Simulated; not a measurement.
# InH2OF (SMILES [OH][InH][F]): HSE06/def2-SVP (core potential)

Aim: the electronic atomisation energy of InH2OF at HSE06/def2-SVP (core potential), from 5 runs. 

The calculation is run with an electronic-structure code.

37 further runs of the same task are left out: 1 that didn't finish, 36 set aside as unsound or not needed.

**1. The system as given**

InH2OF: 5 atoms, total charge 0, spin state singlet. SMILES: `[OH][InH][F]`. The shape is that of a PBE0-D4/def2-TZVP optimisation. This is a higher conformer, about 10 kJ/mol above the lowest found by a separate search.

Bond lengths: O1–In2 1.966 Å, In2–F3 1.944 Å, O1–H4 0.960 Å, In2–H5 1.691 Å. Angles: O1–In2–F3 106.4°, O1–In2–H5 133.9°, F3–In2–H5 119.7°, In2–O1–H4 113.6°.

**2. A single-point energy at HSE06/def2-SVP (core potential)**

input.yaml reads:

```yaml
basis:
  gaussian:
    orbitals: def2-SVP
crystal:
  periodic: [false, false, false]
  atoms:
    - {symbol: O, position_ang: [-1.279500, -0.345900, -0.577400]}
    - {symbol: In, position_ang: [0.480100, 0.042500, 0.210000]}
    - {symbol: F, position_ang: [1.185900, -1.654700, 0.841500]}
    - {symbol: H, position_ang: [-1.725200, 0.429800, -0.925700]}
    - {symbol: H, position_ang: [1.388500, 1.454700, 0.410200]}
total_charge: 0
hamiltonian:
  xc: {name: HSE06}
accuracy: high
output: {orbitals: {seedname: orbitals}}
```

The run is started by

```bash
dft run input.yaml --threads 1 --pin off --max-ram 3480MiB --events-out events.jsonl --progress --plain --runs-dir runs
```

What it wrote:

```text
Warning: RAYON_NUM_THREADS=1 ignored (pool sized by the plan → 1); use --threads N
Functional definition: HSE06
  name "HSE06"
  parameter a = 0.25
  parameter omega = 0.11/bohr
  exchange = pbe_x - a*pbe_x_sr(omega) + a*exact_x_sr(omega)
  correlation = pbe_c
1445 factors; integrals over basis functions are off by at most 3.0e-9 eV
94 factors; integrals over basis functions are off by at most 1.4e-9 eV
mean field evaluation 1: about -9954.3116 eV, gradient 6.4e1 eV
mean field evaluation 2: about -9894.5271 eV, gradient 1.7e2 eV
mean field evaluation 4: about -9961.2892 eV, gradient 1.8e1 eV
mean field evaluation 8: about -9961.8727 eV, gradient 6.9e-1 eV
mean field evaluation 16: about -9961.8739 eV, gradient 3.8e-5 eV
mean field -9961.87387421 eV, -366.0921124765 hartree, gradient 2.2e-8 eV, S^2 0.000000; 0 other end points of the search recorded, 0 dependent functions left out
reference -9961.87387856 eV, -366.0921126365 hartree; 20, 20 occupied and 44, 44 virtual orbitals, 1445 factors
Total energy: -9961.87387856 eV, -366.0921126365 hartree
```

It took 7.8 s on 1 thread of Intel Xeon Platinum 8259CL at 2.50GHz (Skylake/Cascade Lake), shared host; peak memory 0.21 GiB.

**3. The F atom at the same level**

input.yaml reads:

```yaml
crystal:
  periodic: [false, false, false]
  atoms:
    - symbol: F
      position_ang: [0.000000, 0.000000, 0.000000]
basis:
  gaussian:
    orbitals: def2-SVP
magnetization:
  spin_polarized: true
  initial_magnetization: 1
hamiltonian:
  xc: {name: HSE06}
accuracy: high
```

The run is started by

```bash
dft run input.yaml --threads 1 --pin off --max-ram 3480MiB --events-out events.jsonl --progress --plain --runs-dir runs
```

What it wrote:

```text
Warning: RAYON_NUM_THREADS=1 ignored (pool sized by the plan → 1); use --threads N
Functional definition: HSE06
  name "HSE06"
  parameter a = 0.25
  parameter omega = 0.11/bohr
  exchange = pbe_x - a*pbe_x_sr(omega) + a*exact_x_sr(omega)
  correlation = pbe_c
95 factors; integrals over basis functions are off by at most 1.3e-9 eV
26 factors; integrals over basis functions are off by at most 5.7e-10 eV
mean field evaluation 1: about -2708.6973 eV, gradient 4.8e0 eV
mean field evaluation 2: about -2708.7529 eV, gradient 1.8e0 eV
mean field evaluation 4: about -2708.7627 eV, gradient 1.9e-2 eV
mean field evaluation 8: about -2708.7625 eV, gradient 1.2e-4 eV
mean field -2708.76248407 eV, -99.5451852242 hartree, gradient 5.0e-8 eV, S^2 0.751076; 0 other end points of the search recorded, 0 dependent functions left out
reference -2708.76248454 eV, -99.5451852415 hartree; 5, 4 occupied and 9, 10 virtual orbitals, 95 factors
Total energy: -2708.76248454 eV, -99.5451852415 hartree
```

Wall time 0.83 s (1 thread of Intel Xeon Platinum 8259CL at 2.50GHz (Skylake/Cascade Lake), shared host); peak memory 0.094 GiB.

**4. The H atom**

job.yaml reads:

```yaml
crystal:
  periodic: [false, false, false]
  atoms:
    - {symbol: H, position_ang: [0.000000, 0.000000, 0.000000]}
basis:
  gaussian:
    orbitals: def2-SVP
hamiltonian:
  xc: hse06
magnetization:
  spin_polarized: true
  initial_magnetization: 1
accuracy: high
```

The run is started by

```bash
dft run job.yaml --threads 1 --pin off --max-ram 3480MiB --events-out events.jsonl --progress --plain --runs-dir runs
```

What it wrote:

```text
Warning: RAYON_NUM_THREADS=1 ignored (pool sized by the plan → 1); use --threads N
Functional definition: HSE06
  name "HSE06"
  parameter a = 0.25
  parameter omega = 0.11/bohr
  exchange = pbe_x - a*pbe_x_sr(omega) + a*exact_x_sr(omega)
  correlation = pbe_c
15 factors; integrals over basis functions are off by at most 8.9e-10 eV
14 factors; integrals over basis functions are off by at most 2.1e-10 eV
mean field evaluation 1: about -13.6055 eV, gradient 1.7e-1 eV
mean field evaluation 2: about -13.6054 eV, gradient 1.7e-1 eV
mean field evaluation 4: about -13.6058 eV, gradient 3.8e-3 eV
mean field evaluation 8: about -13.6058 eV, gradient 4.3e-9 eV
mean field -13.60580581 eV, -0.5000041413 hartree, gradient 4.3e-9 eV, S^2 0.750000; 0 other end points of the search recorded, 0 dependent functions left out
reference -13.60580762 eV, -0.5000042076 hartree; 1, 0 occupied and 4, 5 virtual orbitals, 15 factors
Total energy: -13.60580762 eV, -0.5000042076 hartree
```

Wall time 0.4 s (1 thread of Intel Xeon Platinum 8259CL at 2.50GHz (Skylake/Cascade Lake), shared host).

**5. The In atom at the same level**

in.yaml reads:

```yaml
basis:
  gaussian: {orbitals: def2-SVP}
crystal:
  periodic: [false, false, false]
  atoms:
    - {symbol: In, position_ang: [0.000000, 0.000000, 0.000000]}
hamiltonian: {xc: {name: HSE06}}
accuracy: high
magnetization: {spin_polarized: true, initial_magnetization: 1}
```

Run the same way, it converges to -190.10840 Eh (log not shown).

**6. The O atom, same level**

job.yaml reads:

```yaml
crystal:
  periodic: [false, false, false]
  atoms:
    - symbol: O
      position_ang: [0.000000, 0.000000, 0.000000]
basis:
  gaussian: {orbitals: def2-SVP}
magnetization: {spin_polarized: true, initial_magnetization: 2}
hamiltonian: {xc: {name: HSE06}}
accuracy: high
```

Run the same way, it converges to -74.92159 Eh (log not shown).

**7. Outcome**

At HSE06/def2-SVP (core potential):

| quantity | value |
| --- | --- |
| molecule: total energy | -366.09211 Eh |
| molecule: HOMO energy | -8.20 eV |
| molecule: LUMO energy | -1.57 eV |
| molecule: HOMO–LUMO gap | 6.63 eV |
| F atom: total energy | -99.54519 Eh |
| F atom: ⟨S²⟩ | 0.751 |
| H atom: total energy | -0.50000 Eh |
| H atom: ⟨S²⟩ | 0.750 |
| In atom: total energy | -190.10840 Eh |
| In atom: ⟨S²⟩ | 0.753 |
| O atom: total energy | -74.92159 Eh |
| O atom: ⟨S²⟩ | 2.002 |
| electronic atomisation energy | 14.066 eV |

What this shows: Taking the molecule apart into free atoms costs 14.07 eV (324 kcal/mol), before zero-point energy and without spin-orbit coupling.
